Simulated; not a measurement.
# AlClFH2N: molecular dynamics

Aim: follow the molecule's vibrations and see whether its bonds hold. The start is relaxed first. Runs: 40 steps of 2.5 fs under a Langevin thermostat at 1500 K.

All numbers below are computed with an electronic-structure code (RHF/cc-pVDZ).

### 1 The structure to begin with

Bond lengths: Al1–Cl2 2.230 Å, Al1–F3 1.690 Å, Al1–N4 1.920 Å, N4–H5 1.060 Å, N4–H6 1.060 Å. Angles: Cl2–Al1–F3 120.0°, Cl2–Al1–N4 120.0°, F3–Al1–N4 120.0°, Al1–N4–H5 120.0°, Al1–N4–H6 120.0°, H5–N4–H6 120.0°.

As a file:

```xyz
6

Al    0.0000    0.0000    0.0000
Cl    0.0000    0.0000    2.2300
F     1.4635    0.0000   -0.8450
N    -1.6627    0.0000   -0.9600
H    -2.3316   -0.8164   -0.8614
H    -1.9118    0.8164   -1.5886
```

### 2 Relaxing the start

input.yaml reads:

```yaml
crystal:
  periodic: [false, false, false]
  atoms:
    - { symbol: Al, position_ang: [0.0, 0.0, 0.0] }
    - { symbol: Cl, position_ang: [0.0, 0.0, 2.23] }
    - { symbol: F, position_ang: [1.4635, 0.0, -0.845] }
    - { symbol: "N", position_ang: [-1.6627, 0.0, -0.96] }
    - { symbol: H, position_ang: [-2.3316, -0.8164, -0.8614] }
    - { symbol: H, position_ang: [-1.9118, 0.8164, -1.5886] }
basis:
  gaussian: { orbitals: cc-pVDZ }
hamiltonian:
  xc: hf
relax:
  f_tol: 0.02
  max_steps: 40
```

Run with:

```sh
$ dft run input.yaml --threads 1 --pin off --max-ram 2048MiB --backend cpu --events-out ev --progress --plain --runs-dir out
```

Log (excerpt; [...] marks lines left out):

```text
Warning: RAYON_NUM_THREADS=1 ignored (pool sized by the plan → 1); use --threads N
[...]
Functional definition: HF
[...]
802 factors; integrals over basis functions are off by at most 4.7e-4 eV
[...]
mean field -23310.25715479 eV, -856.6361501788 hartree, gradient 5.1e-5 eV, S^2 0.000000; 0 other end points of the search recorded, 0 dependent functions left out
[...]
reference -23310.25715479 eV, -856.6361501788 hartree; 24, 24 occupied and 50, 50 virtual orbitals, 802 factors
relax step   1: F+E_penalty+E_count = -23310.25715479 eV  Δ(F+E_penalty+E_count) = +0.000e0 eV  max|allowed force component| = 2.357e0 eV/Å  Δτ_max = 0.0000 Å  (37 SCF iters, accepted)
[...]
relax step   6: F+E_penalty+E_count = -23311.14833764 eV  Δ(F+E_penalty+E_count) = -1.393e-2 eV  max|allowed force component| = 4.304e-1 eV/Å  Δτ_max = 0.2000 Å  (36 SCF iters, accepted)
[...]
relax step   7: F+E_penalty+E_count = -23311.15482079 eV  Δ(F+E_penalty+E_count) = -6.483e-3 eV  max|allowed force component| = 1.739e-2 eV/Å  Δτ_max = 0.0576 Å  (36 SCF iters, accepted)
802 factors; integrals over basis functions are off by at most 4.0e-4 eV
mean field -23311.15482079 eV, -856.6691387956 hartree, gradient 3.6e-6 eV, S^2 0.000000; 1 other end points of the search recorded, 0 dependent functions left out
[...]
reference -23311.15482079 eV, -856.6691387956 hartree; 24, 24 occupied and 50, 50 virtual orbitals, 802 factors
Total energy: -23311.15482079 eV, -856.6691387956 hartree
Atom 0 at    -0.072611     0.023634    -0.003890 Å, force    -0.014025     0.005902    -0.017387 eV/Å
Atom 1 at    -0.002455    -0.378329     2.064343 Å, force    -0.002991    -0.001564     0.001249 eV/Å
Atom 2 at     1.356490     0.376713    -0.790262 Å, force     0.004008    -0.000990    -0.004228 eV/Å
Atom 3 at    -1.580874    -0.002413    -0.904580 Å, force     0.012040    -0.000782     0.016449 eV/Å
Atom 4 at    -2.477609    -0.201204    -0.504291 Å, force    -0.008739    -0.002535    -0.003598 eV/Å
Atom 5 at    -1.665540     0.181599    -1.886321 Å, force     0.009707    -0.000030     0.007514 eV/Å
Dipole moment:    -0.541623    -0.022996    -0.256690 e Å
```

It took 11 s on 1 thread of Arm Neoverse V2, shared host; peak memory 0.13 GiB.

The steps of the relaxation:

```csv
step,energy from step 1 (eV),largest force component (eV/Å)
1,0.0000,2.3574
2,-0.5952,1.2287
3,-0.7582,0.6945
4,-0.8589,0.2384
5,-0.8773,0.1629
6,-0.8912,0.4304
7,-0.8977,0.0174
```

Step 1 is the start.

After: Bond lengths: Al1–Cl2 2.108 Å, Al1–F3 1.669 Å, Al1–N4 1.757 Å, N4–H5 1.002 Å, N4–H6 1.002 Å. Angles: Cl2–Al1–F3 118.3°, Cl2–Al1–N4 121.9°, F3–Al1–N4 119.8°, Al1–N4–H5 124.5°, Al1–N4–H6 124.9°, H5–N4–H6 110.6°.

### 3 The run

40 steps of 2.5 fs under a Langevin thermostat at 1500 K, from the relaxed start.

input.yaml reads:

```yaml
crystal:
  periodic: [false, false, false]
  atoms:
    - { symbol: Al, position_ang: [-0.072611, 0.023634, -0.00389] }
    - { symbol: Cl, position_ang: [-0.002455, -0.378329, 2.064343] }
    - { symbol: F, position_ang: [1.35649, 0.376713, -0.790262] }
    - { symbol: "N", position_ang: [-1.580874, -0.002413, -0.90458] }
    - { symbol: H, position_ang: [-2.477609, -0.201204, -0.504291] }
    - { symbol: H, position_ang: [-1.66554, 0.181599, -1.886321] }
basis:
  gaussian: { orbitals: cc-pVDZ }
hamiltonian:
  xc: hf
md:
  timestep: 2.5
  n_steps: 40
  ensemble: nvt_langevin
  temperature: 1500.0
  initial_velocities: maxwell_boltzmann
  seed: 961600
  friction: 0.001
```

Run with:

```sh
$ dft run input.yaml --threads 1 --pin off --max-ram 2048MiB --backend cpu --events-out ev --progress --plain --runs-dir out
```

Log (excerpt; [...] marks lines left out):

```text
Warning: RAYON_NUM_THREADS=1 ignored (pool sized by the plan → 1); use --threads N
[...]
[... 1 set-up line as earlier in the session ...]
[...]
801 factors; integrals over basis functions are off by at most 3.6e-4 eV
[...]
mean field -23311.15481632 eV, -856.6691386316 hartree, gradient 5.2e-5 eV, S^2 0.000000; 0 other end points of the search recorded, 0 dependent functions left out
[...]
reference -23311.15481632 eV, -856.6691386316 hartree; 24, 24 occupied and 50, 50 virtual orbitals, 801 factors
md step     0: t =     0.00 fs  T =  1250.0 K  F+E_penalty+E_count = -23311.15481632 eV  E_kin = 0.969450 eV  (35 SCF iters)
[...]
md step    10: t =    25.00 fs  T = 404166.3 K  F+E_penalty+E_count = -23289.44724259 eV  E_kin = 313.455193 eV  (131 SCF iters)
[...]
md step    20: t =    50.00 fs  T = 381192.9 K  F+E_penalty+E_count = -23286.21998393 eV  E_kin = 295.637967 eV  (136 SCF iters)
[...]
md step    30: t =    75.00 fs  T = 356593.9 K  F+E_penalty+E_count = -23282.90967599 eV  E_kin = 276.559991 eV  (225 SCF iters)
[...]
md step    39: t =    97.50 fs  T = 341910.5 K  F+E_penalty+E_count = -23282.07479752 eV  E_kin = 265.172130 eV  (218 SCF iters)
[...]
md step    40: t =   100.00 fs  T = 339752.6 K  F+E_penalty+E_count = -23281.98769755 eV  E_kin = 263.498508 eV  (914 SCF iters)
Total energy: -23281.98769755 eV, -855.5972667868 hartree
Atom 0 at     3.275194     0.135011     1.093276 Å, force     0.343342     0.985072     2.521353 eV/Å
Atom 1 at    -0.128005    -0.139476     3.429348 Å, force     0.354423    -0.013244    -0.276257 eV/Å
Atom 2 at     2.832045    -0.497341    -0.318876 Å, force    -0.689769    -1.044420    -2.321432 eV/Å
Atom 3 at     1.568801    -5.475205    -3.425233 Å, force    -0.008086     0.072533     0.076101 eV/Å
Atom 4 at  -156.197653    83.867540   -11.813567 Å, force     0.000193    -0.000127    -0.000027 eV/Å
Atom 5 at   -10.729428   -12.275652   -33.866936 Å, force    -0.000103     0.000186     0.000262 eV/Å
Dipole moment:    -3.251914     0.746146    -2.745130 e Å
```

It took 67 s on 1 thread of Arm Neoverse V2, shared host; peak memory 0.16 GiB.

### 4 Frames and traces

One step in 3; energies are changes from step 0:

```csv
time (fs),T (K),potential energy change (meV/atom)
0.0,1250,0.0
7.5,1256,289.8
15.0,5357,845.7
22.5,95118,4103.6
30.0,403032,3227.0
37.5,394852,3805.2
45.0,387152,4086.8
52.5,378204,4228.6
60.0,370665,4445.8
67.5,363132,4592.5
75.0,356594,4707.5
82.5,351113,4776.0
90.0,345894,4803.3
97.5,341911,4846.7
100.0,339753,4861.2
```

time (fs), T (K) and a bar:
```
      0.0       1250 
      5.0       1383 
      7.5       1256 
     12.5       1818 
     17.5      19146 #
     22.5      95118 #######
     25.0     404166 ##############################
     30.0     403032 ##############################
     35.0     399418 ##############################
     40.0     391803 #############################
     42.5     389573 #############################
     47.5     384632 #############################
     52.5     378204 ############################
     57.5     373062 ############################
     60.0     370665 ############################
     65.0     365186 ###########################
     70.0     360678 ###########################
     75.0     356594 ##########################
     77.5     354670 ##########################
     82.5     351113 ##########################
     87.5     348503 ##########################
     92.5     345462 ##########################
     95.0     343222 #########################
    100.0     339753 #########################
```

Bonds that form or break, judged by distance (formed within 1.15 times the sum of covalent radii and held on average over 10 fs, broken when stretched by half; pairs already stretched at the start don't count as bonds):

```csv
time (fs),bond,event
17.5,N4–H6,breaks
25.0,N4–H5,breaks
42.5,Al1–N4,breaks
77.5,Al1–Cl2,breaks
```

### 5 Outcome

| quantity | value |
| --- | --- |
| relaxation of the start | 6 moves, 0.898 eV lower |
| length | 40 steps of 2.5 fs |
| temperature, first and last step | 1250 and 339753 K |
| temperature, second half | mean 358325 K, from 339753 to 381193 K |
| potential energy, second half | +4628 meV/atom from the start |
| bonds formed or broken | 4 |

The temperature runs away to 404166 K: the integration has become unstable, and nothing after that is physical. 100 fs on 6 atoms is far too short and small for converged averages. The nuclei move classically, without zero-point motion, which matters most for hydrogen.
